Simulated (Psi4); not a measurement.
# HF/STO-3G run of CrCl2O2 (SMILES [O]=[Cr](=[O])([Cl])[Cl]), part 2 of 2

Psi4 1.11. Earlier steps stand in the parts before.

### 3 The distorted shape: energy and forces at HF/STO-3G

cl2cro2.xyz

```xyz
5
Cl2CrO2
O      0.301690    -0.323635     1.690922
Cr     0.005790    -0.352455     0.183802
O      0.865580    -1.442885    -0.473128
Cl    -2.029050    -0.797105    -0.116448
Cl     0.564460     1.795340    -0.781470
```

cl2cro2.py

```python
import psi4

psi4.set_memory('2200 MB')
psi4.set_num_threads(1)
psi4.set_output_file('cl2cro2.out', False)

with open('cl2cro2.xyz') as f:
    atoms = ''.join(f.readlines()[2:])
m = psi4.geometry('0 1\n' + atoms + 'symmetry c1\nno_reorient\nno_com')

psi4.set_options({
    'basis': 'STO-3G',
    'puream': True,
    'e_convergence': 1e-09,
    'd_convergence': 1e-08,
    'scf_type': 'pk',
})

energy_value, wavefunction = psi4.gradient("scf", molecule=m, return_wfn=True)
psi4.oeprop(wavefunction, "MAYER_INDICES", "LOWDIN_CHARGES", "MULLIKEN_CHARGES", title="SCF")
print('gradient / Eh bohr^-1')
print(energy_value.np.round(6))
print(f'energy = {wavefunction.energy():.10f} Eh')
for k, v in sorted(psi4.core.scalar_variables().items()):
    print(f'{k:45s} {v:18.10f}')
```

On the command line:

```bash
$ python cl2cro2.py
```

cl2cro2.out:

```text
Psi4 1.11 release

gradient() will perform analytic gradient computation.

   => Loading Basis Set <=

    Name: STO-3G
    Role: ORBITAL
    Keyword: BASIS

         ---------------------------------------------------------
                                   SCF
                              RHF Reference
                        1 Threads,   2098 MiB Core
         ---------------------------------------------------------

  ==> Geometry <==

    Molecular point group: c1
    Full point group: C1

    Geometry (in Angstrom), charge = 0, multiplicity = 1:

       Center              X                  Y                   Z               Mass
    ------------   -----------------  -----------------  -----------------  -----------------
         O            0.301690000000    -0.323635000000     1.690922000000    15.994914619570
         CR           0.005790000000    -0.352455000000     0.183802000000    51.940506230000
         O            0.865580000000    -1.442885000000    -0.473128000000    15.994914619570
         CL          -2.029050000000    -0.797105000000    -0.116448000000    34.968852682000
         CL           0.564460000000     1.795340000000    -0.781470000000    34.968852682000

  Running in c1 symmetry.

  Rotational constants: A =      0.10120  B =      0.05596  C =      0.04583 [cm^-1]
  Rotational constants: A =   3033.93049  B =   1677.62314  C =   1374.08306 [MHz]
  Nuclear repulsion =  470.913786066602768

  Charge       = 0
  Multiplicity = 1
  Electrons    = 74
  Nalpha       = 37
  Nbeta        = 37

  ==> Algorithm <==

  SCF Algorithm Type is PK.
  DIIS enabled.
  MOM disabled.
  Fractional occupation disabled.
  Guess Type is SAD.
  Energy threshold   = 1.00e-09
  Density threshold  = 1.00e-08
  Integral threshold = 1.00e-12

  ==> Primary Basis <==

  Basis Set: STO-3G
    Blend: STO-3G
    Number of shells: 24
    Number of basis functions: 46
    Number of Cartesian functions: 47
    Spherical Harmonics?: true
    Max angular momentum: 2

  ==> Integral Setup <==

  Using in-core PK algorithm.
   Calculation information:
      Number of atoms:                   5
      Number of AO shells:              24
      Number of primitives:             72
      Number of atomic orbitals:        47
      Number of basis functions:        46

      Integral cutoff                 1.00e-12
      Number of threads:                 1

  Performing in-core PK
  Using 1169642 doubles for integral storage.
  We computed 31955 shell quartets total.
  Whereas there are 45150 unique shell quartets.

  ==> DiskJK: Disk-Based J/K Matrices <==

    J tasked:                  Yes
    K tasked:                  Yes
    wK tasked:                  No
    Memory [MiB]:             1573
    Schwarz Cutoff:          1E-12

  Minimum eigenvalue in the overlap matrix is 2.3819148460E-01.
  Reciprocal condition number of the overlap matrix is 1.1963157247E-01.
    Using symmetric orthogonalization.

  ==> Pre-Iterations <==

  SCF Guess: Superposition of Atomic Densities via on-the-fly atomic UHF (no occupation information).

   -------------------------
    Irrep   Nso     Nmo
   -------------------------
     A         46      46
   -------------------------
    Total      46      46
   -------------------------

  ==> Iterations <==

                        Total Energy        Delta E     RMS |[F,P]|

   @RHF iter SAD: -2086.58051857962164   -2.08658e+03   0.00000e+00
   @RHF iter   1: -2087.79490267280516   -1.21438e+00   3.15705e-02 DIIS/ADIIS
   @RHF iter   2: -2077.19862301048715    1.05963e+01   9.05457e-02 DIIS/ADIIS
   @RHF iter   3: -2088.37794094789433   -1.11793e+01   3.55909e-02 DIIS/ADIIS
   @RHF iter   4: -2089.24745286173356   -8.69512e-01   7.56765e-03 DIIS/ADIIS
   @RHF iter   5: -2089.29365564461159   -4.62028e-02   4.47062e-04 DIIS/ADIIS
   @RHF iter   6: -2089.29436825534322   -7.12611e-04   4.99667e-04 DIIS/ADIIS
   @RHF iter   7: -2089.29507828779879   -7.10032e-04   2.64018e-04 DIIS/ADIIS
   @RHF iter   8: -2089.29533023357817   -2.51946e-04   1.74799e-04 DIIS/ADIIS
   @RHF iter   9: -2089.29539036080723   -6.01272e-05   1.08463e-04 DIIS/ADIIS
   @RHF iter  10: -2089.29541418057806   -2.38198e-05   7.39171e-05 DIIS
   @RHF iter  11: -2089.29543778938614   -2.36088e-05   3.90346e-05 DIIS
   @RHF iter  12: -2089.29545302309407   -1.52337e-05   1.94801e-05 DIIS
   @RHF iter  13: -2089.29545779845921   -4.77537e-06   8.93540e-06 DIIS
   @RHF iter  14: -2089.29545842592324   -6.27464e-07   3.12634e-06 DIIS
   @RHF iter  15: -2089.29545847753161   -5.16084e-08   2.37056e-06 DIIS
   @RHF iter  16: -2089.29545849115584   -1.36242e-08   5.44399e-07 DIIS
   @RHF iter  17: -2089.29545849223996   -1.08412e-09   1.67489e-07 DIIS
   @RHF iter  18: -2089.29545849250371   -2.63753e-10   9.44467e-08 DIIS
   @RHF iter  19: -2089.29545849260421   -1.00499e-10   5.63561e-08 DIIS
   @RHF iter  20: -2089.29545849263923   -3.50155e-11   3.14915e-08 DIIS
   @RHF iter  21: -2089.29545849265060   -1.13687e-11   2.12577e-08 DIIS
   @RHF iter  22: -2089.29545849265287   -2.27374e-12   1.60896e-08 DIIS
   @RHF iter  23: -2089.29545849265696   -4.09273e-12   9.04127e-09 DIIS
  Energy and wave function converged.

  ==> Post-Iterations <==

    Orbital Energies [Eh]
    ---------------------

    Doubly Occupied:

       1A   -218.947928     2A   -103.711030     3A   -103.634900
       4A    -26.668637     5A    -22.935158     6A    -22.930553
       7A    -22.930231     8A    -20.372852     9A    -20.372591
      10A    -10.398495    11A    -10.325967    12A     -7.841745
      13A     -7.836986    14A     -7.836785    15A     -7.769045
      16A     -7.764981    17A     -7.764921    18A     -3.862554
      19A     -2.646225    20A     -2.637997    21A     -2.621827
      22A     -1.294858    23A     -1.280251    24A     -1.041110
      25A     -0.966470    26A     -0.598183    27A     -0.592445
      28A     -0.520935    29A     -0.519352    30A     -0.510318
      31A     -0.491775    32A     -0.471980    33A     -0.446975
      34A     -0.425017    35A     -0.424140    36A     -0.382754
      37A     -0.382452

    Virtual:

      38A      0.079405    39A      0.088066    40A      0.100563
      41A      0.150724    42A      0.161350    43A      0.358704
      44A      0.524666    45A      0.595995    46A      0.637979

    Final Occupation by Irrep:
              A
    DOCC [    37 ]
    NA   [    37 ]
    NB   [    37 ]

  @RHF Final Energy: -2089.29545849265696

   => Energetics <=

    Nuclear Repulsion Energy =            470.9137860666027677
    One-Electron Energy =               -3816.0976372834911672
    Two-Electron Energy =                1255.8883927242316076
    Total Energy =                      -2089.2954584926565076

Computation Completed

Properties will be evaluated at   0.000000,   0.000000,   0.000000 [a0]

Properties computed using the SCF density matrix

 Multipole Moments:

 ------------------------------------------------------------------------------------
     Multipole            Electronic (a.u.)      Nuclear  (a.u.)        Total (a.u.)
 ------------------------------------------------------------------------------------

 L = 1.  Multiply by 2.5417464519 to convert [e a0] to [Debye]
 Dipole X            :         29.4317311          -29.1412965            0.2904346
 Dipole Y            :          9.8148223          -10.6223112           -0.8074888
 Dipole Z            :          2.5928274           -2.0994971            0.4933303
 Magnitude           :                                                    0.9898310

 ------------------------------------------------------------------------------------

	total time  =          1 seconds =       0.02 minutes

         ------------------------------------------------------------
                                   SCF GRAD
         ------------------------------------------------------------

  ==> Geometry <==

    Molecular point group: c1
    Full point group: C1

    Geometry (in Angstrom), charge = 0, multiplicity = 1:

       Center              X                  Y                   Z               Mass
    ------------   -----------------  -----------------  -----------------  -----------------
         O            0.301690000000    -0.323635000000     1.690922000000    15.994914619570
         CR           0.005790000000    -0.352455000000     0.183802000000    51.940506230000
         O            0.865580000000    -1.442885000000    -0.473128000000    15.994914619570
         CL          -2.029050000000    -0.797105000000    -0.116448000000    34.968852682000
         CL           0.564460000000     1.795340000000    -0.781470000000    34.968852682000

  Nuclear repulsion =  470.913786066602768

  ==> Basis Set <==

  Basis Set: STO-3G
    Blend: STO-3G
    Number of shells: 24
    Number of basis functions: 46
    Number of Cartesian functions: 47
    Spherical Harmonics?: true
    Max angular momentum: 2

  ==> DirectJKGrad: Integral-Direct SCF Gradients <==

    Gradient:                    1
    J tasked:                  Yes
    K tasked:                  Yes
    wK tasked:                  No
    Integrals threads:           1
    Schwarz Cutoff:          1E-12

  -Total Gradient:
     Atom            X                  Y                   Z
    ------   -----------------  -----------------  -----------------
       1        0.038481622562     0.003247578952     0.211456434109
       2       -0.157653139961     0.077697185823    -0.081255294385
       3        0.117749874078    -0.154087371362    -0.092741521707
       4       -0.019225194402    -0.006270995430    -0.001766491502
       5        0.020646837719     0.079413602024    -0.035693126511

	total time  =          1 seconds =       0.02 minutes

Properties will be evaluated at   0.000000,   0.000000,   0.000000 [a0]

Properties computed using the SCF density matrix

  Mulliken Charges: (a.u.)
   Center  Symbol    Alpha    Beta     Spin     Total
       1     O     4.13384  4.13384  0.00000 -0.26767
       2    CR    11.38041 11.38041  0.00000  1.23919
       3     O     4.13384  4.13384  0.00000 -0.26767
       4    CL     8.66724  8.66724  0.00000 -0.33449
       5    CL     8.68468  8.68468  0.00000 -0.36935

   Total alpha = 37.00000, Total beta = 37.00000, Total charge =  0.00000

  Lowdin Charges: (a.u.)
   Center  Symbol    Alpha    Beta     Spin     Total
       1     O     4.04126  4.04126  0.00000 -0.08252
       2    CR    11.67121 11.67121  0.00000  0.65758
       3     O     4.04126  4.04126  0.00000 -0.08252
       4    CL     8.59254  8.59254  0.00000 -0.18507
       5    CL     8.65374  8.65374  0.00000 -0.30748

  Total alpha = 37.00000, Total beta = 37.00000, Total charge =  0.00000

  Mayer Bond Indices:

  Irrep: 1 Size: 5 x 5

                 1                   2                   3                   4                   5

    1     0.00000000000000     2.34267956465972     0.07145565842357     0.01742088205467     0.00953940877835
    2     2.34267956465972     0.00000000000000     2.34266959667299     1.02689250388048     0.92101984799496
    3     0.07145565842357     2.34266959667299     0.00000000000000     0.01742072667223     0.00953959394402
    4     0.01742088205467     1.02689250388048     0.01742072667223     0.00000000000000     0.00683842684214
    5     0.00953940877835     0.92101984799496     0.00953959394402     0.00683842684214     0.00000000000000

  Atomic Valences:

 #  #
 Irrep: 1
      1:    2.441095513916314
      2:    6.633261513208157
      3:    2.441085575712816
      4:    1.068572539449522
      5:    0.946937277559474
```

Standard output:

```text
gradient / Eh bohr^-1
[[ 0.038482  0.003248  0.211456]
 [-0.157653  0.077697 -0.081255]
 [ 0.11775  -0.154087 -0.092742]
 [-0.019225 -0.006271 -0.001766]
 [ 0.020647  0.079414 -0.035693]]
energy = -2089.2954584927 Eh
CURRENT ENERGY                                  -2089.2954584927
CURRENT REFERENCE ENERGY                        -2089.2954584927
DD SOLVATION ENERGY                                 0.0000000000
HF KINETIC ENERGY                                2066.4444148939
HF POTENTIAL ENERGY                             -4155.7398733865
HF TOTAL ENERGY                                 -2089.2954584927
HF VIRIAL RATIO                                     2.0110581458
NUCLEAR REPULSION ENERGY                          470.9137860666
ONE-ELECTRON ENERGY                             -3816.0976372835
PCM POLARIZATION ENERGY                             0.0000000000
PE ENERGY                                           0.0000000000
SCF ITERATION ENERGY                            -2089.2954584927
SCF ITERATIONS                                     23.0000000000
SCF TOTAL ENERGY                                -2089.2954584927
TWO-ELECTRON ENERGY                              1255.8883927242
```

Run time: 2.6 s. Hardware: 1 thread of Intel Xeon Platinum 8488C (Sapphire Rapids), shared host; peak memory 0.2 GiB.

### 4 Results

What follows sums up all 2 parts.

At HF/STO-3G:

| quantity | value |
| --- | --- |
| first shape: total energy | -2089.33180 Eh |
| first shape: dipole moment | 1.55 D |
| first shape: HOMO energy | -11.08 eV |
| first shape: LUMO energy | 2.79 eV |
| first shape: HOMO–LUMO gap | 13.87 eV |
| distorted shape: total energy | -2089.29546 Eh |
| distorted shape: dipole moment | 2.52 D |
| distorted shape: HOMO energy | -10.41 eV |
| distorted shape: LUMO energy | 2.16 eV |
| distorted shape: HOMO–LUMO gap | 12.57 eV |
| distorted shape: largest force on an atom | 11.054 eV/Å |
| energy change with the Cr2–Cl5 bond stretched from 2.104 to 2.420 Å | 0.989 eV |

With the Cr2–Cl5 bond stretched from 2.104 to 2.420 Å the energy rises by 0.99 eV (22.8 kcal/mol). The first shape isn't relaxed at this level, so the change isn't measured from a minimum. The minimal basis adds a large error of its own.
